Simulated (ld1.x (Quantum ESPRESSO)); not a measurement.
# Pseudopotential generation for Bi: PAW, LDA (PW92), part 2 of 2

Task: generate the file, and judge it by its errors in other configurations, its logarithmic derivatives, its ghosts and its cutoff.

ld1.x (Quantum ESPRESSO) 7.5; LDA (PW92), scalar-relativistic. Step numbers count through all parts.

## Step 3: Configuration tests

Contents of Bi.test.in:

```
 &input
   title='Bi', zed=83., rel=1, dft='PW', iswitch=2,
   config='[Xe] 4f14 5d10 6s2 6p2.5'
 /
 &test
   file_pseudo='Bi.UPF', nconf=10,
   configts(1)='5p6 5d10 6s2 6p2.5',
   configts(2)='5p6 5d10 6s2 6p3',
   configts(3)='5p6 5d10 6s2 6p2',
   configts(4)='5p6 5d10 6s2 6p1',
   configts(5)='5p6 5d10 6s1 6p3',
   configts(6)='5p6 5d9 6s2 6p3',
   configts(7)='5p6 5d10 6s1 6p0',
   configts(8)='5p6 5d10 6s2 6p0',
   configts(9)='5p6 5d10 6s2 6p2.5', lsdts(9)=1,
   configts(10)='5p6 5d10 6s2 6p3', lsdts(10)=1
 /
```

The run is started by

```sh
ld1.x < Bi.test.in > Bi.test.out
```

Bi.test.out, the pseudopotential blocks:

```text
     ---------------------- Testing the pseudopotential ----------------------

     Bi
     scalar relativistic calculation

     atomic number is 83.00   valence charge is 21.00
     dft =SLA  PW   NOGX NOGC   lsd =0 sic =0 latt =0  beta=0.20 tr2=1.0E-14
     mesh =1283 r(mesh) = 100.09897 xmin = -7.00 dx = 0.01250

     n l     nl             e AE (Ry)        e PS (Ry)    De AE-PS (Ry)
     2 1     5P   1( 6.00)       -7.34050       -7.34041       -0.00009
     3 2     5D   1(10.00)       -2.28472       -2.28468       -0.00005
     1 0     6S   1( 2.00)       -1.35660       -1.35658       -0.00002
     3 1     6P   1( 2.50)       -0.59588       -0.59586       -0.00001

     eps = 1.5E-16  iter =  6

     Etot =  -43038.382090 Ry,  -21519.191045 Ha, -585567.019223 eV
     Etotps = -1063.546095 Ry,    -531.773048 Ha,  -14470.281794 eV

     Ekin =     570.928430 Ry,     285.464215 Ha,    7767.877015 eV
     Encl =   -1145.008501 Ry,    -572.504250 Ha,  -15578.634286 eV
     Ehrt =     276.593437 Ry,     138.296718 Ha,    3763.245423 eV
     Ecxc =    -766.059461 Ry,    -383.029731 Ha,  -10422.769946 eV
     (Ecc =     -97.797536 Ry,     -48.898768 Ha,   -1330.603263 eV)

     ---------------------- End of pseudopotential test ----------------------

     ---------------------- Testing the pseudopotential ----------------------

     Bi
     scalar relativistic calculation

     atomic number is 83.00   valence charge is 21.00
     dft =SLA  PW   NOGX NOGC   lsd =0 sic =0 latt =0  beta=0.20 tr2=1.0E-14
     mesh =1283 r(mesh) = 100.09897 xmin = -7.00 dx = 0.01250

     n l     nl             e AE (Ry)        e PS (Ry)    De AE-PS (Ry)
     2 1     5P   1( 6.00)       -7.05294       -7.05296        0.00002
     3 2     5D   1(10.00)       -1.99832       -1.99837        0.00005
     1 0     6S   1( 2.00)       -1.08471       -1.08474        0.00002
     3 1     6P   1( 3.00)       -0.35049       -0.35049        0.00001

     eps = 1.4E-15  iter =  8

     Etot =  -43038.617659 Ry,  -21519.308829 Ha, -585570.224303 eV
     Etotps = -1063.781775 Ry,    -531.890887 Ha,  -14473.488376 eV
     dEtot_ae =      -0.235569 Ry
     dEtot_ps =      -0.235679 Ry,   Delta E=       0.000110 Ry

     Ekin =     571.165619 Ry,     285.582810 Ha,    7771.104137 eV
     Encl =   -1151.130627 Ry,    -575.565313 Ha,  -15661.930051 eV
     Ehrt =     282.465516 Ry,     141.232758 Ha,    3843.139129 eV
     Ecxc =    -766.282283 Ry,    -383.141142 Ha,  -10425.801591 eV
     (Ecc =     -97.797536 Ry,     -48.898768 Ha,   -1330.603263 eV)

     ---------------------- End of pseudopotential test ----------------------

     ---------------------- Testing the pseudopotential ----------------------

     Bi
     scalar relativistic calculation

     atomic number is 83.00   valence charge is 21.00
     dft =SLA  PW   NOGX NOGC   lsd =0 sic =0 latt =0  beta=0.20 tr2=1.0E-14
     mesh =1283 r(mesh) = 100.09897 xmin = -7.00 dx = 0.01250

     n l     nl             e AE (Ry)        e PS (Ry)    De AE-PS (Ry)
     2 1     5P   1( 6.00)       -7.65525       -7.65507       -0.00018
     3 2     5D   1(10.00)       -2.59758       -2.59744       -0.00014
     1 0     6S   1( 2.00)       -1.65013       -1.65006       -0.00007
     3 1     6P   1( 2.00)       -0.86086       -0.86082       -0.00004

     eps = 3.4E-15  iter = 13

     Etot =  -43038.018809 Ry,  -21519.009405 Ha, -585562.076538 eV
     Etotps = -1063.182659 Ry,    -531.591329 Ha,  -14465.336987 eV
     dEtot_ae =       0.363281 Ry
     dEtot_ps =       0.363437 Ry,   Delta E=      -0.000156 Ry

     Ekin =     570.537919 Ry,     285.268960 Ha,    7762.563843 eV
     Encl =   -1138.231074 Ry,    -569.115537 Ha,  -15486.422692 eV
     Ehrt =     270.321717 Ry,     135.160859 Ha,    3677.914331 eV
     Ecxc =    -765.811221 Ry,    -382.905611 Ha,  -10419.392469 eV
     (Ecc =     -97.797536 Ry,     -48.898768 Ha,   -1330.603263 eV)

     ---------------------- End of pseudopotential test ----------------------

     ---------------------- Testing the pseudopotential ----------------------

     Bi
     scalar relativistic calculation

     atomic number is 83.00   valence charge is 21.00
     dft =SLA  PW   NOGX NOGC   lsd =0 sic =0 latt =0  beta=0.20 tr2=1.0E-14
     mesh =1283 r(mesh) = 100.09897 xmin = -7.00 dx = 0.01250

     n l     nl             e AE (Ry)        e PS (Ry)    De AE-PS (Ry)
     2 1     5P   1( 6.00)       -8.35083       -8.35069       -0.00013
     3 2     5D   1(10.00)       -3.28695       -3.28676       -0.00019
     1 0     6S   1( 2.00)       -2.28721       -2.28707       -0.00014
     3 1     6P   1( 1.00)       -1.43640       -1.43636       -0.00004

     eps = 6.6E-15  iter = 16

     Etot =  -43036.875206 Ry,  -21518.437603 Ha, -585546.517025 eV
     Etotps = -1062.038562 Ry,    -531.019281 Ha,  -14449.770755 eV
     dEtot_ae =       1.506884 Ry
     dEtot_ps =       1.507534 Ry,   Delta E=      -0.000650 Ry

     Ekin =     569.242896 Ry,     284.621448 Ha,    7744.944157 eV
     Encl =   -1122.983368 Ry,    -561.491684 Ha,  -15278.967094 eV
     Ehrt =     256.959641 Ry,     128.479820 Ha,    3496.114016 eV
     Ecxc =    -765.257730 Ry,    -382.628865 Ha,  -10411.861835 eV
     (Ecc =     -97.797536 Ry,     -48.898768 Ha,   -1330.603263 eV)

     ---------------------- End of pseudopotential test ----------------------

     ---------------------- Testing the pseudopotential ----------------------

     Bi
     scalar relativistic calculation

     atomic number is 83.00   valence charge is 21.00
     dft =SLA  PW   NOGX NOGC   lsd =0 sic =0 latt =0  beta=0.20 tr2=1.0E-14
     mesh =1283 r(mesh) = 100.09897 xmin = -7.00 dx = 0.01250

     n l     nl             e AE (Ry)        e PS (Ry)    De AE-PS (Ry)
     2 1     5P   1( 6.00)       -7.78565       -7.78506       -0.00059
     3 2     5D   1(10.00)       -2.71934       -2.71884       -0.00050
     1 0     6S   1( 1.00)       -1.73025       -1.73000       -0.00025
     3 1     6P   1( 3.00)       -0.91729       -0.91717       -0.00012

     eps = 9.3E-15  iter = 10

     Etot =  -43037.217742 Ry,  -21518.608871 Ha, -585551.177471 eV
     Etotps = -1062.381547 Ry,    -531.190774 Ha,  -14454.437309 eV
     dEtot_ae =       1.164347 Ry
     dEtot_ps =       1.164548 Ry,   Delta E=      -0.000201 Ry

     Ekin =     569.326062 Ry,     284.663031 Ha,    7746.075683 eV
     Encl =   -1134.093001 Ry,    -567.046500 Ha,  -15430.121340 eV
     Ehrt =     268.015901 Ry,     134.007950 Ha,    3646.542098 eV
     Ecxc =    -765.630509 Ry,    -382.815254 Ha,  -10416.933750 eV
     (Ecc =     -97.797536 Ry,     -48.898768 Ha,   -1330.603263 eV)

     ---------------------- End of pseudopotential test ----------------------

     ---------------------- Testing the pseudopotential ----------------------

     Bi
     scalar relativistic calculation

     atomic number is 83.00   valence charge is 21.00
     dft =SLA  PW   NOGX NOGC   lsd =0 sic =0 latt =0  beta=0.20 tr2=1.0E-14
     mesh =1283 r(mesh) = 100.09897 xmin = -7.00 dx = 0.01250

     n l     nl             e AE (Ry)        e PS (Ry)    De AE-PS (Ry)
     2 1     5P   1( 6.00)       -8.06885       -8.06941        0.00056
     3 2     5D   1( 9.00)       -2.94402       -2.94334       -0.00068
     1 0     6S   1( 2.00)       -1.81349       -1.81287       -0.00062
     3 1     6P   1( 3.00)       -0.95935       -0.95914       -0.00021

     eps = 7.8E-15  iter = 14

     Etot =  -43036.158832 Ry,  -21518.079416 Ha, -585536.770258 eV
     Etotps = -1061.322214 Ry,    -530.661107 Ha,  -14440.024347 eV
     dEtot_ae =       2.223258 Ry
     dEtot_ps =       2.223881 Ry,   Delta E=      -0.000623 Ry

     Ekin =     566.990463 Ry,     283.495232 Ha,    7714.298249 eV
     Encl =   -1127.062480 Ry,    -563.531240 Ha,  -15334.466233 eV
     Ehrt =     263.801755 Ry,     131.900878 Ha,    3589.205726 eV
     Ecxc =    -765.051952 Ry,    -382.525976 Ha,  -10409.062088 eV
     (Ecc =     -97.797536 Ry,     -48.898768 Ha,   -1330.603263 eV)

     ---------------------- End of pseudopotential test ----------------------

     ---------------------- Testing the pseudopotential ----------------------

     Bi
     scalar relativistic calculation

     atomic number is 83.00   valence charge is 21.00
     dft =SLA  PW   NOGX NOGC   lsd =0 sic =0 latt =0  beta=0.20 tr2=1.0E-14
     mesh =1283 r(mesh) = 100.09897 xmin = -7.00 dx = 0.01250

     n l     nl             e AE (Ry)        e PS (Ry)    De AE-PS (Ry)
     2 1     5P   1( 6.00)      -10.07317      -10.07445        0.00128
     3 2     5D   1(10.00)       -4.97626       -4.97691        0.00065
     1 0     6S   1( 1.00)       -3.78176       -3.78180        0.00004
     3 1     6P   1( 0.00)       -2.77989       -2.78073        0.00084

     eps = 6.2E-16  iter = 14

     Etot =  -43031.757977 Ry,  -21515.878988 Ha, -585476.893574 eV
     Etotps = -1056.919118 Ry,    -528.459559 Ha,  -14380.117177 eV
     dEtot_ae =       6.624113 Ry
     dEtot_ps =       6.626977 Ry,   Delta E=      -0.002864 Ry

     Ekin =     562.824960 Ry,     281.412480 Ha,    7657.623693 eV
     Encl =   -1082.354241 Ry,    -541.177121 Ha,  -14726.179654 eV
     Ehrt =     226.413342 Ry,     113.206671 Ha,    3080.510448 eV
     Ecxc =    -763.803179 Ry,    -381.901590 Ha,  -10392.071664 eV
     (Ecc =     -97.797536 Ry,     -48.898768 Ha,   -1330.603263 eV)

     ---------------------- End of pseudopotential test ----------------------

     ---------------------- Testing the pseudopotential ----------------------

     Bi
     scalar relativistic calculation

     atomic number is 83.00   valence charge is 21.00
     dft =SLA  PW   NOGX NOGC   lsd =0 sic =0 latt =0  beta=0.20 tr2=1.0E-14
     mesh =1283 r(mesh) = 100.09897 xmin = -7.00 dx = 0.01250

     n l     nl             e AE (Ry)        e PS (Ry)    De AE-PS (Ry)
     2 1     5P   1( 6.00)       -9.11902       -9.11965        0.00063
     3 2     5D   1(10.00)       -4.04530       -4.04559        0.00029
     1 0     6S   1( 2.00)       -2.97491       -2.97492        0.00001
     3 1     6P   1( 0.00)       -2.05624       -2.05648        0.00023

     eps = 1.9E-15  iter = 13

     Etot =  -43035.132585 Ry,  -21517.566292 Ha, -585522.807458 eV
     Etotps = -1060.295035 Ry,    -530.147517 Ha,  -14426.048861 eV
     dEtot_ae =       3.249505 Ry
     dEtot_ps =       3.251061 Ry,   Delta E=      -0.001556 Ry

     Ekin =     567.194842 Ry,     283.597421 Ha,    7717.078956 eV
     Encl =   -1105.738373 Ry,    -552.869187 Ha,  -15044.336978 eV
     Ehrt =     242.901013 Ry,     121.450507 Ha,    3304.836647 eV
     Ecxc =    -764.652517 Ry,    -382.326258 Ha,  -10403.627486 eV
     (Ecc =     -97.797536 Ry,     -48.898768 Ha,   -1330.603263 eV)

     ---------------------- End of pseudopotential test ----------------------

     ---------------------- Testing the pseudopotential ----------------------

     Bi
     scalar relativistic calculation

     atomic number is 83.00   valence charge is 21.00
     dft =SLA  PW   NOGX NOGC   lsd =1 sic =0 latt =0  beta=0.20 tr2=1.0E-14
     mesh =1283 r(mesh) = 100.09897 xmin = -7.00 dx = 0.01250

     n l     nl             e AE (Ry)        e PS (Ry)    De AE-PS (Ry)
     2 1     5P   1( 3.00)       -7.33460       -7.33460       -0.00001
     3 2     5D   1( 5.00)       -2.28581       -2.28585        0.00004
     1 0     6S   1( 1.00)       -1.38839       -1.38842        0.00003
     3 1     6P   1( 2.50)       -0.63284       -0.63285        0.00001
     2 1     5P   2( 3.00)       -7.32672       -7.32677        0.00004
     3 2     5D   2( 5.00)       -2.26400       -2.26406        0.00006
     1 0     6S   2( 1.00)       -1.30068       -1.30069        0.00002
     3 1     6P   2( 0.00)       -0.53273       -0.53274        0.00001

     eps = 6.2E-15  iter = 12

     Etot =  -43038.443482 Ry,  -21519.221741 Ha, -585567.854502 eV
     Etotps = -1063.607533 Ry,    -531.803766 Ha,  -14471.117693 eV
     dEtot_ae =      -0.061392 Ry
     dEtot_ps =      -0.061437 Ry,   Delta E=       0.000046 Ry

     Ekin =     571.039448 Ry,     285.519724 Ha,    7769.387494 eV
     Encl =   -1145.282948 Ry,    -572.641474 Ha,  -15582.368336 eV
     Ehrt =     276.773008 Ry,     138.386504 Ha,    3765.688609 eV
     Ecxc =    -766.137040 Ry,    -383.068520 Ha,  -10423.825460 eV
     (Ecc =     -97.797536 Ry,     -48.898768 Ha,   -1330.603263 eV)

     ---------------------- End of pseudopotential test ----------------------

     ---------------------- Testing the pseudopotential ----------------------

     Bi
     scalar relativistic calculation

     atomic number is 83.00   valence charge is 21.00
     dft =SLA  PW   NOGX NOGC   lsd =1 sic =0 latt =0  beta=0.20 tr2=1.0E-14
     mesh =1283 r(mesh) = 100.09897 xmin = -7.00 dx = 0.01250

     n l     nl             e AE (Ry)        e PS (Ry)    De AE-PS (Ry)
     2 1     5P   1( 3.00)       -7.04162       -7.04172        0.00010
     3 2     5D   1( 5.00)       -1.99469       -1.99483        0.00014
     1 0     6S   1( 1.00)       -1.11538       -1.11546        0.00008
     3 1     6P   1( 3.00)       -0.38699       -0.38703        0.00004
     2 1     5P   2( 3.00)       -7.03311       -7.03328        0.00017
     3 2     5D   2( 5.00)       -1.97094       -1.97112        0.00017
     1 0     6S   2( 1.00)       -1.01872       -1.01877        0.00005
     3 1     6P   2( 0.00)       -0.27831       -0.27833        0.00002

     eps = 9.0E-15  iter = 12

     Etot =  -43038.697543 Ry,  -21519.348771 Ha, -585571.311178 eV
     Etotps = -1063.861713 Ry,    -531.930856 Ha,  -14474.575989 eV
     dEtot_ae =      -0.315453 Ry
     dEtot_ps =      -0.315618 Ry,   Delta E=       0.000165 Ry

     Ekin =     571.307459 Ry,     285.653730 Ha,    7773.033968 eV
     Encl =   -1151.542099 Ry,    -575.771050 Ha,  -15667.528421 eV
     Ehrt =     282.759168 Ry,     141.379584 Ha,    3847.134474 eV
     Ecxc =    -766.386241 Ry,    -383.193121 Ha,  -10427.216009 eV
     (Ecc =     -97.797536 Ry,     -48.898768 Ha,   -1330.603263 eV)

     ---------------------- End of pseudopotential test ----------------------
```

The tests as a table, with energies relative to 5p6 5d10 6s2 6p2.5. Spin-polarised rows fill open shells by Hund's rule and count from the unpolarised reference.

| valence configuration | charge | ΔE all-electron (eV) | error AE − PS (meV) |
| --- | --- | --- | --- |
| 5p6 5d10 6s2 6p3 | 0 | -3.205 | +1.5 |
| 5p6 5d10 6s2 6p2 | +1 | 4.943 | -2.1 |
| 5p6 5d10 6s2 6p1 | +2 | 20.502 | -8.8 |
| 5p6 5d10 6s1 6p3 | +1 | 15.842 | -2.7 |
| 5p6 5d9 6s2 6p3 | +1 | 30.249 | -8.5 |
| 5p6 5d10 6s1 6p0 | +4 | 90.126 | -39 |
| 5p6 5d10 6s2 6p0 | +3 | 44.212 | -21 |
| 5p6 5d10 6s2 6p2.5 (spin-polarised) | +0.5 | -0.835 | +0.6 |
| 5p6 5d10 6s2 6p3 (spin-polarised) | 0 | -4.292 | +2.2 |

## Step 4: Logarithmic derivatives

Taken from the files of the generation run. The phase is arctan(r·u′/u) with u = r·R, unwrapped, with energies in Ry. A pole is an energy at which the radial function vanishes at the test radius. The pseudo phase is shifted by a multiple of π to meet the all-electron one at the reference energy. Levels narrower than the energy grid can be missing from the poles. The last column is the largest difference on the grid between −1 and +1 Ry.

| channel | radius (bohr) | reference (Ry) | poles AE | poles PS | window around the reference with phases within 0.05 rad (Ry) | largest difference near zero (rad) |
| --- | --- | --- | --- | --- | --- | --- |
| s | 2.31 | -1.36 | 0.77 | 0.77 | the whole range | 0.000 |
| p | 2.31 | -0.60 | -7.31, 2.99 | -7.31, 2.81 | below 4.7 | 0.004 |
| d | 2.31 | -2.28 | -2.02 | -2.02 | the whole range | 0.001 |

Phases (rad) along the scan:

```
E (Ry)    p AE    p PS    s AE    s PS
 -9.00   1.408   1.408   1.407   1.406
 -8.52   1.400   1.400   1.401   1.400
 -8.04   1.388   1.388   1.393   1.393
 -7.56   1.342   1.342   1.386   1.385
 -7.08  -1.716  -1.716   1.376   1.376
 -6.60  -1.746  -1.746   1.366   1.365
 -6.12  -1.761  -1.761   1.353   1.353
 -5.64  -1.774  -1.774   1.338   1.338
 -5.16  -1.788  -1.788   1.319   1.319
 -4.68  -1.804  -1.805   1.295   1.295
 -4.20  -1.823  -1.824   1.263   1.262
 -3.72  -1.847  -1.848   1.216   1.216
 -3.24  -1.879  -1.879   1.145   1.145
 -2.76  -1.921  -1.922   1.018   1.018
 -2.28  -1.982  -1.983   0.744   0.744
 -1.80  -2.079  -2.080   0.035   0.035
 -1.32  -2.253  -2.254  -0.859  -0.858
 -0.84  -2.621  -2.621  -1.242  -1.242
 -0.36  -3.353  -3.353  -1.406  -1.406
  0.12  -4.016  -4.018  -1.496  -1.496
  0.60  -4.329  -4.333  -1.554  -1.554
  1.08  -4.484  -4.489  -1.599  -1.599
  1.56  -4.574  -4.580  -1.635  -1.635
  2.04  -4.634  -4.642  -1.669  -1.669
  2.52  -4.678  -4.689  -1.703  -1.703
  3.00  -4.713  -4.727  -1.739  -1.740
  3.48  -4.743  -4.762  -1.782  -1.784
  3.96  -4.771  -4.797  -1.838  -1.843
  4.44  -4.797  -4.836  -1.918  -1.929
  4.92  -4.825  -4.885  -2.046  -2.077
```

## Step 5: Plane-wave convergence, by spherical Bessel functions

A separate test, outside the generator: the pseudo-atom's Hamiltonian at the reference potential is diagonalised in spherical Bessel functions j_l(qr) that vanish at 20 bohr, with q² up to the cutoff.

All-electron valence levels (Ry): 6s -1.3566, 5p -7.3405, 6p -0.5959, 5d -2.2847. The lowest levels of each channel (Ry) by cutoff; the last column sums, over occupied levels, occupation times the distance from the level at 400 Ry. A positive value at high cutoff is not a bound level.

```
cutoff (Ry)      s #1     s #2     p #1     p #2     d #1    f #1  Σ f·Δε (mRy)
          8   -1.3555  -0.1931  -3.7670  -0.4601  -0.5177  0.0309       39454.4
         15  -10.7767  -1.3562  -7.2054  -0.5942  -1.0915  0.0308       12749.7
         25  -20.9967  -1.3566  -7.3395  -0.5957  -1.7734  0.0308        5121.2
         40  -23.6695  -1.3566  -7.3403  -0.5959  -2.2167  0.0308         682.7
         60  -23.7705  -1.3566  -7.3405  -0.5959  -2.2827  0.0308          21.5
         70  -23.7710  -1.3566  -7.3405  -0.5959  -2.2841  0.0308           7.4
         90  -23.7775  -1.3566  -7.3405  -0.5959  -2.2843  0.0308           5.2
        120  -23.7827  -1.3566  -7.3405  -0.5959  -2.2847  0.0308           1.0
        140  -23.7829  -1.3566  -7.3405  -0.5959  -2.2847  0.0308           0.9
        180  -23.7830  -1.3567  -7.3405  -0.5959  -2.2848  0.0308           0.2
        400  -23.7830  -1.3567  -7.3405  -0.5959  -2.2848  0.0308           0.0
```

The sum stays within 10 mRy from 70 Ry and within 1 mRy from 140 Ry. The sum leaves out empty levels, which can need more. Ghost test: ghost state, bound below the all-electron valence or empty levels of the same l: s at -323.6 eV.

## Step 6: Outcome

The summary covers parts 1 to 2.

```
                                                quantity                          value
               cutoffs for 10 and 1 mRy, occupied levels               70 Ry and 140 Ry
                                            bound ghosts                s at -323.58 eV
         largest test error (AE − PS), unpolarised tests  -39 meV, for 5p6 5d10 6s1 6p0
largest phase difference near zero energy, channels read                      0.004 rad
         lowest eigenvalue of the overlap (Bessel basis)                      0.208 (s)
               density cutoff estimated by the generator                         295 Ry
```

A bound ghost (s) makes it unfit for use: electrons can fall into a state that the atom doesn't have. By total energies transferability is fair: the largest error is 39 meV on 90.1 eV, for 5p6 5d10 6s1 6p0. That test lies far up in energy; among those under 40 eV, nearer to bonding, the largest error is 8.8 meV. By its cutoff, 70 Ry for the looser tolerance, it is of middling hardness. The slowest occupied level is 5d: taken alone it needs 70 Ry to come within 1 mRy, against 30 Ry for 5p. Near zero energy the phases of the channels with partial waves agree within 0.004 rad. All of this concerns the isolated atom, not yet a solid.

Cost: the calculation behind this took 2.1 s of wall time on one thread of Arm Neoverse V2. The machine was shared with other jobs.
